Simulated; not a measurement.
# ZnBi2O6: from a guess to a relaxed structure, part 2 of 4

Where does this trial cell of ZnBi2O6 go when cell and atoms are let free?

DFT PBE, scalar-relativistic, plane waves, PAW. The steps go on from the part before.

### 3 A loose first relaxation

File input.yaml:

```yaml
crystal:
  lattice:
    - [0.0, 3.92803621, 3.92803621]
    - [3.92803621, 0.0, 3.92803621]
    - [3.92803621, 3.92803621, 0.0]
  atoms:
    - { symbol: Zn, position: [0.0, 0.0, 0.0] }
    - { symbol: Bi, position: [0.25, 0.25, 0.25] }
    - { symbol: Bi, position: [0.75, 0.75, 0.75] }
    - { symbol: O, position: [0.75, 0.25, 0.25] }
    - { symbol: O, position: [0.25, 0.75, 0.75] }
    - { symbol: O, position: [0.25, 0.75, 0.25] }
    - { symbol: O, position: [0.75, 0.25, 0.75] }
    - { symbol: O, position: [0.25, 0.25, 0.75] }
    - { symbol: O, position: [0.75, 0.75, 0.25] }
basis:
  ecutwfc: 420
kpoints:
  mp_grid: { grid: [4, 4, 4] }
hamiltonian:
  xc: pbe
scf:
  occupations: { method: gaussian, width: 0.1 }
  lower_state_search: "off"
output:
  forces: true
  stress: true
  eigenvalues: true
relax:
  adjacent_minimum: "off"
  f_tol: 0.04
  max_steps: 70
  cell: { stress_tol: 0.4 }
```

Command:

```
dft run input.yaml --threads 1 --pin off --max-ram 2048MiB --backend cpu --events-out ev --progress --plain --runs-dir out
```

Standard output:

```text
Warning: RAYON_NUM_THREADS=1 ignored (pool sized by the plan → 1); use --threads N
Engine: dft, aarch64-unknown-linux-gnu
Pseudopotentials: kind: paw
Pseudopotential: Zn, paw, valence charge 12, recommended cutoff 420 eV (normal), Zn.paw
Pseudopotential: Bi, paw, valence charge 15, recommended cutoff 420 eV (normal), Bi.paw
Pseudopotential: O, paw, valence charge 6, recommended cutoff 420 eV (normal), O.paw
Functional definition: PBE
  parameter kappa = 0.804
  parameter beta = 0.06672455060314922
  exchange = pbe_x(kappa = kappa, mu = beta*pi^2/3)
  correlation = pbe_c(beta = beta)
Crystal: 9 atoms, lattice volume = 121.215 Å³
Basis set: ecut = 420 eV, 2421 PW (Γ), exchange–correlation on 80×80×80 points (8 copies of the dense FFT grid, shifted against one another)
Bands: 48, of which v1, the nominal top of the filled ones, is band 39 counted from 1 (38 counted from 0)
Symmetry: 48 space group operations
Space group: Fm-3m (ITA 225), of the structure as read, at distance tolerance 4.9e-5 Å
k-points: 8 of 64
Non-local potential: Zn, projectors of the file, l = 0: 2, l = 1: 2, l = 2: 3, l = 3: 1
Non-local potential: Bi, projectors of the file, l = 0: 2, l = 1: 2, l = 2: 2, l = 3: 2
Non-local potential: O, projectors of the file, l = 0: 2, l = 1: 2, l = 2: 1
PAW form: soft (Blöchl's): semilocal exchange-correlation on the pseudo side does not see the compensation charge
PAW one-centre angular grid: Zn, 590 points (default); XC on 64 Gauss nodes
PAW one-centre angular grid: Bi, 590 points (default); XC on 64 Gauss nodes
PAW one-centre angular grid: O, 110 points (default); XC on 64 Gauss nodes
Initial density: superposition of atomic densities (neutral atoms: chi_scale 0, normalization atom), corrected by the library's trained network
Initial wavefunctions: pseudopotential atomic-orbital guess
Functional: x = pbe(κ = 0.804, μ = 0.2195149727645171), c = pbe(β = 0.06672455060314922)
SCF iter   1: F=—  HF=-31504.104435 eV  |F-HF|=—  |Δ(HF+E_count)|=         —  Δρ=5.93e-3  dr2=2.24e-2  ethr=1.77e-3  ⟨swp⟩=6.2  Hψ=1554  notcnv=0  defer=8
preconditioner: auto → Kerker (q_TF=auto, 2.535 Å⁻¹)  [metal: Δε(μ)=0.126 eV  Ē_g=14.359 eV  σ=0.100 eV  W_gap=0.48  n_scr=26 (ndim 8)  ℏωp=29.8 eV  f_vac=0.006  D(μ)=9.76/eV (n_scr^D=112)]
SCF iter   2: F=—  HF=-31504.100746 eV  |F-HF|=—  |Δ(HF+E_count)|=   3.69e-3  Δρ=2.66e-3  dr2=5.42e-3  ethr=2.87e-5  ⟨swp⟩=2.0  Hψ=544  notcnv=0  defer=8
SCF iter   3: F=—  HF=-31504.100163 eV  |F-HF|=—  |Δ(HF+E_count)|=   5.83e-4  Δρ=1.16e-3  dr2=1.25e-3  ethr=6.94e-6  ⟨swp⟩=2.4  Hψ=609  notcnv=0  defer=8
SCF iter   4: F=—  HF=-31504.099953 eV  |F-HF|=—  |Δ(HF+E_count)|=   2.10e-4  Δρ=2.70e-4  dr2=1.50e-4  ethr=1.60e-6  ⟨swp⟩=2.0  Hψ=429  notcnv=0  defer=8
SCF iter   5: F=—  HF=-31504.099929 eV  |F-HF|=—  |Δ(HF+E_count)|=   2.35e-5  Δρ=1.14e-4  dr2=2.94e-5  ethr=1.92e-7  ⟨swp⟩=2.6  Hψ=526  notcnv=0  defer=8
SCF iter   6: F=—  HF=-31504.099901 eV  |F-HF|=—  |Δ(HF+E_count)|=   2.82e-5  Δρ=3.67e-5  dr2=2.41e-6  ethr=3.76e-8  ⟨swp⟩=2.9  Hψ=747  notcnv=0  defer=8
SCF iter   7: F=—  HF=-31504.099901 eV  |F-HF|=—  |Δ(HF+E_count)|=   2.36e-7  Δρ=1.14e-5  dr2=1.21e-7  ethr=3.09e-9  ⟨swp⟩=2.0  Hψ=433  notcnv=0  defer=8
SCF iter   8: F=-31504.099901 eV  HF=-31504.099901 eV  |F-HF|=1.65e-8  |Δ(HF+E_count)|=   1.15e-7  Δρ=3.78e-6  dr2=1.69e-8  ethr=1.28e-10  ⟨swp⟩=10.0  Hψ=1553  notcnv=0
SCF 1 converged in 8 iterations: F = -31504.099901 eV  dr2 = 1.69e-8
relax step   1: F+E_penalty+E_count = -31504.09990074 eV  Δ(F+E_penalty+E_count) = +0.000e0 eV  max|allowed force component| = 7.203e-1 eV/Å  Δτ_max = 0.0000 Å  P = -11.913 GPa  Ω = 121.215 Å³  (8 SCF iters, dr2 threshold 1.00e-7 eV, accepted)
Crystal: 9 atoms, lattice volume = 104.170 Å³
Basis set: ecut = 420 eV, 2085 PW (Γ), exchange–correlation on 80×80×80 points (8 copies of the dense FFT grid, shifted against one another)
Initial density: handed on by an earlier stage of this run
Initial wavefunctions: those handed on with the density
iter 1 solved again at ethr=1.57e-4 eV; its pass at ethr=3.10e-3 eV (dr2=1.22e-1 eV) is discarded
SCF iter   1: F=—  HF=-31504.456878 eV  |F-HF|=—  |Δ(HF+E_count)|=         —  Δρ=1.44e-2  dr2=1.22e-1  ethr=1.57e-4  ⟨swp⟩=2.0  Hψ=1940  notcnv=0
preconditioner: auto → Kerker (q_TF=auto, 2.600 Å⁻¹)  [metal: Δε(μ)=0.102 eV  Ē_g=15.134 eV  σ=0.100 eV  W_gap=0.46  n_scr=26 (ndim 8)  ℏωp=32.1 eV  f_vac=0.000  D(μ)=7.06/eV (n_scr^D=64)]
SCF iter   2: F=—  HF=-31504.437540 eV  |F-HF|=—  |Δ(HF+E_count)|=   1.93e-2  Δρ=7.52e-3  dr2=4.62e-2  ethr=1.56e-4  ⟨swp⟩=1.0  Hψ=384  notcnv=0
SCF iter   3: F=—  HF=-31504.426887 eV  |F-HF|=—  |Δ(HF+E_count)|=   1.07e-2  Δρ=1.88e-3  dr2=6.46e-3  ethr=5.92e-5  ⟨swp⟩=2.6  Hψ=698  notcnv=0
SCF iter   4: F=—  HF=-31504.426096 eV  |F-HF|=—  |Δ(HF+E_count)|=   7.91e-4  Δρ=1.61e-3  dr2=2.34e-3  ethr=8.28e-6  ⟨swp⟩=2.0  Hψ=506  notcnv=0
SCF iter   5: F=—  HF=-31504.425690 eV  |F-HF|=—  |Δ(HF+E_count)|=   4.05e-4  Δρ=4.17e-4  dr2=1.65e-4  ethr=3.00e-6  ⟨swp⟩=2.0  Hψ=501  notcnv=0
SCF iter   6: F=—  HF=-31504.425792 eV  |F-HF|=—  |Δ(HF+E_count)|=   1.01e-4  Δρ=1.12e-4  dr2=1.66e-5  ethr=2.11e-7  ⟨swp⟩=2.0  Hψ=608  notcnv=0
SCF iter   7: F=-31504.425800 eV  HF=-31504.425800 eV  |F-HF|=1.84e-7  |Δ(HF+E_count)|=   8.24e-6  Δρ=2.65e-5  dr2=8.07e-7  ethr=1.15e-9  ⟨swp⟩=6.8  Hψ=1949  notcnv=0
SCF 2 converged in 7 iterations: F = -31504.425800 eV  dr2 = 8.07e-7
relax step   2: F+E_penalty+E_count = -31504.42580008 eV  Δ(F+E_penalty+E_count) = -3.259e-1 eV  max|allowed force component| = 8.861e-1 eV/Å  Δτ_max = 0.0574 Å  P = +4.247 GPa  Ω = 104.170 Å³  energy of the carried Pulay correction = +7.496e-2 eV  (7 SCF iters, dr2 threshold 9.00e-7 eV, accepted)
Crystal: 9 atoms, lattice volume = 110.486 Å³
Basis set: ecut = 420 eV, 2109 PW (Γ), exchange–correlation on 80×80×80 points (8 copies of the dense FFT grid, shifted against one another)
iter 1 solved again at ethr=2.18e-4 eV; its pass at ethr=3.10e-3 eV (dr2=1.70e-1 eV) is discarded
SCF iter   1: F=—  HF=-31504.660670 eV  |F-HF|=—  |Δ(HF+E_count)|=         —  Δρ=1.81e-2  dr2=1.69e-1  ethr=2.18e-4  ⟨swp⟩=1.2  Hψ=1669  notcnv=0
preconditioner: auto → Resta (q_TF=auto, 2.574 Å⁻¹)  ε∞=5.4  [insulator: Δε(μ)=0.134 eV  Ē_g=14.890 eV  σ=0.100 eV  W_gap=0.62  n_scr=26 (ndim 8)  ℏωp=31.2 eV  f_vac=0.008  D(μ)=6.13/eV (n_scr^D=58)  ε∞_Penn≈5.4]
SCF iter   2: F=—  HF=-31504.640891 eV  |F-HF|=—  |Δ(HF+E_count)|=   1.98e-2  Δρ=6.52e-3  dr2=1.85e-2  ethr=2.17e-4  ⟨swp⟩=2.0  Hψ=568  notcnv=0
preconditioner: auto → Kerker (q_TF=auto, 2.574 Å⁻¹)  [metal: Δε(μ)=0.079 eV  Ē_g=14.916 eV  σ=0.100 eV  W_gap=0.41  n_scr=26 (ndim 8)  ℏωp=31.2 eV  f_vac=0.008  D(μ)=7.24/eV (n_scr^D=64)]
SCF iter   3: F=—  HF=-31504.638644 eV  |F-HF|=—  |Δ(HF+E_count)|=   2.25e-3  Δρ=2.84e-3  dr2=7.64e-3  ethr=2.37e-5  ⟨swp⟩=2.0  Hψ=486  notcnv=0
SCF iter   4: F=—  HF=-31504.637520 eV  |F-HF|=—  |Δ(HF+E_count)|=   1.12e-3  Δρ=6.82e-4  dr2=8.50e-4  ethr=9.80e-6  ⟨swp⟩=1.9  Hψ=395  notcnv=0
SCF iter   5: F=—  HF=-31504.637537 eV  |F-HF|=—  |Δ(HF+E_count)|=   1.71e-5  Δρ=2.63e-4  dr2=1.38e-4  ethr=1.09e-6  ⟨swp⟩=2.2  Hψ=527  notcnv=0
SCF iter   6: F=—  HF=-31504.637565 eV  |F-HF|=—  |Δ(HF+E_count)|=   2.83e-5  Δρ=9.04e-5  dr2=1.58e-5  ethr=1.77e-7  ⟨swp⟩=2.0  Hψ=519  notcnv=0
SCF iter   7: F=—  HF=-31504.637573 eV  |F-HF|=—  |Δ(HF+E_count)|=   8.30e-6  Δρ=4.40e-5  dr2=2.13e-6  ethr=2.02e-8  ⟨swp⟩=2.0  Hψ=538  notcnv=0
SCF iter   8: F=-31504.637575 eV  HF=-31504.637575 eV  |F-HF|=5.17e-8  |Δ(HF+E_count)|=   1.42e-6  Δρ=9.25e-6  dr2=1.09e-7  ethr=1.15e-9  ⟨swp⟩=9.9  Hψ=1614  notcnv=0
SCF 3 converged in 8 iterations: F = -31504.637575 eV  dr2 = 1.09e-7
relax step   3: F+E_penalty+E_count = -31504.63757493 eV  Δ(F+E_penalty+E_count) = -2.118e-1 eV  max|allowed force component| = 2.014e-1 eV/Å  Δτ_max = 0.0626 Å  P = -1.473 GPa  Ω = 110.486 Å³  energy of the carried Pulay correction = +4.589e-2 eV  (8 SCF iters, dr2 threshold 9.00e-7 eV, accepted)
[... 10 lines left out ...]
relax step   4: F+E_penalty+E_count = -31504.65024926 eV  Δ(F+E_penalty+E_count) = -1.267e-2 eV  max|allowed force component| = 2.057e-2 eV/Å  Δτ_max = 0.0106 Å  P = +0.054 GPa  Ω = 109.706 Å³  energy of the carried Pulay correction = +4.940e-2 eV  (6 SCF iters, dr2 threshold 9.00e-7 eV, accepted)
[... 11 lines left out ...]
relax step   5: F+E_penalty+E_count = -31504.61960043 eV  Δ(F+E_penalty+E_count) = +3.065e-2 eV  max|allowed force component| = 2.023e-2 eV/Å  Δτ_max = 0.0000 Å  P = -0.421 GPa  Ω = 109.706 Å³  stress off target by 4.21e-1 GPa  SCF on the basis re-selected at this cell (its energy is not comparable with the rows above)  (6 SCF iters)
[... 12 lines left out ...]
relax step   6: F+E_penalty+E_count = -31504.62241786 eV  Δ(F+E_penalty+E_count) = -2.817e-3 eV  max|allowed force component| = 2.967e-4 eV/Å  Δτ_max = 0.0027 Å  P = +0.010 GPa  Ω = 109.256 Å³  energy of the carried Pulay correction = +2.080e-3 eV  (6 SCF iters, dr2 threshold 4.43e-7 eV, accepted)
iter 1 solved again at ethr=9.97e-8 eV; its pass at ethr=3.10e-3 eV (dr2=7.77e-5 eV) is discarded
SCF iter   1: F=—  HF=-31504.619872 eV  |F-HF|=—  |Δ(HF+E_count)|=         —  Δρ=4.97e-5  dr2=5.25e-7  ethr=9.97e-8  ⟨swp⟩=3.9  Hψ=2699  notcnv=0
preconditioner: auto → Kerker (q_TF=auto, 2.579 Å⁻¹)  [metal: Δε(μ)=0.053 eV  Ē_g=15.042 eV  σ=0.100 eV  W_gap=0.29  n_scr=26 (ndim 8)  ℏωp=31.4 eV  f_vac=0.007  D(μ)=7.06/eV (n_scr^D=64)]
SCF iter   2: F=—  HF=-31504.619882 eV  |F-HF|=—  |Δ(HF+E_count)|=   9.93e-6  Δρ=2.35e-5  dr2=1.02e-7  ethr=6.73e-10  ⟨swp⟩=2.0  Hψ=665  notcnv=0
SCF iter   3: F=—  HF=-31504.619882 eV  |F-HF|=—  |Δ(HF+E_count)|=   1.64e-7  Δρ=5.79e-6  dr2=1.99e-8  ethr=1.31e-10  ⟨swp⟩=2.1  Hψ=613  notcnv=0
iter 4 did not close the SCF: its close was put off for the readings that it lacked (scf_convergence_deferred on its scf_iter line)
SCF iter   4: F=-31504.619882 eV  HF=-31504.619882 eV  |F-HF|=1.56e-9  |Δ(HF+E_count)|=   7.35e-9  Δρ=1.85e-6  dr2=3.27e-9  ethr=2.55e-11  ⟨swp⟩=2.1  Hψ=522  notcnv=0
iter 5 did not close the SCF: its close was put off for the readings that it lacked (scf_convergence_deferred on its scf_iter line)
SCF iter   5: F=-31504.619882 eV  HF=-31504.619882 eV  |F-HF|=1.75e-10  |Δ(HF+E_count)|=  1.82e-11  Δρ=6.01e-7  dr2=9.51e-10  ethr=4.19e-12  ⟨swp⟩=2.0  Hψ=488  notcnv=0
SCF iter   6: F=-31504.619882 eV  HF=-31504.619882 eV  |F-HF|=1.46e-11  |Δ(HF+E_count)|=  2.40e-10  Δρ=2.25e-7  dr2=1.03e-10  ethr=1.22e-12  ⟨swp⟩=1.6  Hψ=1232  notcnv=0
SCF 7 converged in 6 iterations: F = -31504.619882 eV  dr2 = 1.03e-10
relax step   7: F+E_penalty+E_count = -31504.61988227 eV  Δ(F+E_penalty+E_count) = +2.536e-3 eV  max|allowed force component| = 3.793e-4 eV/Å  Δτ_max = 0.0000 Å  P = -0.014 GPa  Ω = 109.256 Å³  stress off target by 1.40e-2 GPa  SCF on the basis re-selected at this cell (its energy is not comparable with the rows above)  (6 SCF iters)
basis re-selected at this cell: Δ(F+E_penalty+E_count) = +2.536e-3 eV, ΔP = -0.024 GPa vs the last step (what re-selecting the basis moved, of the pressure what is left beyond the Pulay correction that the steps carried, after the strain that the cell walked since its last selection, with what the two solves' SCF thresholds leave and, on support functions, any second-order correction that the steps lacked; it is no measure of the basis error at this ecutwfc). This SCF's stress stands 1.40e-2 GPa from its target on what of the cell is left free (relax.cell.stress_tol is 4.00e-1 GPa) and its largest allowed force component is 3.79e-4 eV/Å (relax.f_tol is 4.00e-2 eV/Å): within both
SCF converged after 6 iterations
Free energy (F): -31504.619882 eV
Harris-Foulkes:  -31504.619882 eV  (|F-HF|=1.46e-11)
Internal energy: -31504.584585 eV  (E = F + TS)
E sigma→0 (E₀):  -31504.602233 eV
Entropy (-TS):   -0.035298 eV (-3.922 meV/atom)
Fermi energy:    9.646472 eV
--- Per-component energies (eV) ---
  E_band       = -62.599404
  E_kinetic    = 1765.905753
  E_local      = -5875.271761  (includes V_loc(G=0)·N_el)
  E_nonlocal   = 2020.583178
  E_hartree    = 2043.470851
  E_xc         = -883.070250
  E_vxc        = -905.423123  (∫ρ·V_xc dr)
  E_paw        = -24083.756446  (= ΣΔE_a)
  E_vpaw       = -1155.347639  (= ΣTr[D̂ρ^β])
  E_aug_tail   = 0.012766  (compensation charges beyond the density's cutoff)
  E_ewald      = -6492.458676
  E_smearing   = -0.035298  (= −TS)
  E_closure    = 0.000000  (closes the sum)
  Σ components = -31504.619882   (vs F -31504.619882, Δ=0.00e0)
--- Forces (eV/Å), atoms counted from 1 ---
  atom   1  Zn    -0.00000000     0.00000000    -0.00000000
  atom   2  Bi    -0.00000000    -0.00000000    -0.00000000
  atom   3  Bi     0.00000000     0.00000000     0.00000000
  atom   4  O     -0.00037929    -0.00000000    -0.00000000
  atom   5  O      0.00037929     0.00000000     0.00000000
  atom   6  O     -0.00000000    -0.00037929     0.00000000
  atom   7  O      0.00000000     0.00037929    -0.00000000
  atom   8  O      0.00000000     0.00000000    -0.00037929
  atom   9  O     -0.00000000    -0.00000000     0.00037929
  max |Σ_I F_I| component: 1.19e-17 eV/Å
--- Stress (GPa, compression-positive) ---
       -0.014027       0.000000       0.000000
        0.000000      -0.014027       0.000000
        0.000000      -0.000000      -0.014027
  P = ⅓ Tr σ = -0.0140 GPa (-0.140 kbar)
--- Band table (eV; the first three rows and the last of 8) ---
  k-point 0: bands = ["-12.5499", "-12.5499", "-12.5361", "-12.5361", "-12.5361", "-12.4478", "-12.4478", "-12.4478", "-12.4331", "-12.4331", "-8.8613", "-6.7315", "-6.7315", "-6.7315", "-6.4081", "-6.4081", "1.2868", "1.4189", "2.2937", "2.2937", "2.2937", "2.6670", "2.6670", "4.0170", "5.2018", "5.2018", "5.2018", "5.2025", "5.2025", "5.2025", "8.5400", "8.5400", "8.5400", "9.1024", "9.1024", "9.1024", "9.7545", "9.7545", "9.7545", "10.4811", "10.4811", "16.0304", "16.0304", "16.0304", "16.5089", "16.5089", "16.5089", "19.3565"]
  k-point 1: bands = ["-12.5315", "-12.5315", "-12.5210", "-12.5182", "-12.5182", "-12.4562", "-12.4554", "-12.4554", "-12.4481", "-12.4481", "-8.6146", "-7.0604", "-6.7217", "-6.7217", "-6.4934", "-6.4934", "0.5376", "0.9112", "2.3748", "2.3748", "2.5864", "2.5864", "2.7443", "4.3976", "5.4292", "5.4292", "5.7342", "5.7342", "5.8658", "6.5200", "8.2328", "8.2328", "8.6974", "8.9544", "9.0609", "9.0609", "9.4166", "9.4166", "9.5641", "10.3005", "10.3005", "14.6114", "14.6258", "15.6965", "15.6965", "15.7767", "15.7767", "20.0674"]
  k-point 2: bands = ["-12.4946", "-12.4946", "-12.4917", "-12.4917", "-12.4910", "-12.4799", "-12.4770", "-12.4770", "-12.4762", "-12.4762", "-8.1475", "-7.6124", "-6.6541", "-6.6541", "-6.6357", "-6.6357", "0.1993", "0.4574", "2.4063", "2.4063", "2.5689", "2.5689", "2.8754", "5.1295", "5.8004", "5.8201", "5.8201", "6.3690", "6.3690", "7.7423", "7.7423", "8.6475", "8.6475", "8.8701", "8.8843", "9.0246", "9.2042", "9.2851", "9.2851", "10.1949", "10.1949", "12.7030", "12.8031", "15.3549", "15.3549", "15.3638", "15.3638", "20.8342"]
  k-point 7: bands = ["-12.5139", "-12.5098", "-12.5098", "-12.5038", "-12.4715", "-12.4715", "-12.4641", "-12.4641", "-12.4590", "-12.4574", "-7.8964", "-7.3327", "-7.0932", "-7.0932", "-6.5625", "-6.5311", "0.0895", "0.0895", "2.3561", "2.5547", "2.5570", "2.7372", "2.7372", "5.4194", "6.2548", "6.7439", "6.7439", "6.8773", "6.8773", "7.2279", "7.7211", "7.8979", "7.9068", "8.8237", "8.8237", "9.1618", "9.1618", "9.2326", "9.2326", "9.6632", "10.1838", "13.1247", "13.3491", "14.2544", "14.4172", "14.7252", "14.7252", "21.0989"]
--- Relaxed structure (5 steps of the walk, 5 accepted, 2 SCFs on fresh bases) ---
  F+E_penalty+E_count = -31504.61988227 eV   max|allowed force component| = 3.793e-4 eV/Å   (the final SCF, on the basis selected at the relaxed cell)
  cell:  # Å, volume = 109.2563 Å³
    - [-2.3820864226915605e-33, 3.7943622542120092, 3.7943622542120092]
    - [3.7943622542120092, -1.8789184398173756e-33, 3.7943622542120092]
    - [3.7943622542120092, 3.7943622542120092, 6.687675793175459e-34]
  atoms:
    - { symbol: Zn, position: [-2.4044089938339145e-18, 3.9255657042186375e-19, 7.360435695409942e-19] }
    - { symbol: Bi, position: [0.24999999999999997, 0.24999999999999997, 0.24999999999999997] }
    - { symbol: Bi, position: [0.7499999999999999, 0.7499999999999999, 0.7499999999999999] }
    - { symbol: O, position: [0.7516636874712097, 0.24833631252879013, 0.24833631252879013] }
    - { symbol: O, position: [0.2483363125287903, 0.7516636874712096, 0.7516636874712095] }
    - { symbol: O, position: [0.24833631252879013, 0.7516636874712097, 0.24833631252879013] }
    - { symbol: O, position: [0.7516636874712096, 0.2483363125287903, 0.7516636874712095] }
    - { symbol: O, position: [0.24833631252879015, 0.24833631252879015, 0.7516636874712097] }
    - { symbol: O, position: [0.7516636874712096, 0.7516636874712096, 0.2483363125287903] }
```

Wall time 25 s (1 thread of Arm Neoverse V1, shared host); peak memory 0.41 GiB.

Step by step:

```
step  energy from step 1 (eV/cell)  largest force component (eV/Å)  pressure (GPa)  volume (Å³)
   1                        0.0000                          0.7203          -11.91       121.22
   2                       -0.3259                          0.8861            4.25       104.17
   3                       -0.5377                          0.2014           -1.47       110.49
   4                       -0.5503                          0.0206            0.05       109.71
   5                       -0.5197                          0.0202           -0.42       109.71
   6                       -0.5225                          0.0003            0.01       109.26
   7                       -0.5200                          0.0004           -0.01       109.26
```

Step 1 is the start. Steps 5, 7 each repeat the geometry before them on a plane-wave basis chosen anew, so the energy can jump there without any move.

Lengths and angles in the start's conventional setting:

|  | before | after | change |
| --- | --- | --- | --- |
| a (Å) | 7.856 | 7.589 | -3.4 % |
| b (Å) | 7.856 | 7.589 | -3.4 % |
| c (Å) | 7.856 | 7.589 | -3.4 % |
| volume (Å³/atom) | 13.47 | 12.14 | -9.9 % |
| shortest distance (Å) | 1.964 | 1.885 | -4.0 % |
| space group (0.01 Å) | Fm-3m | Fm-3m | same |

The run keeps the 48 symmetry operations of the start, so it could not have lowered the symmetry.

[end of part 2 of 4]
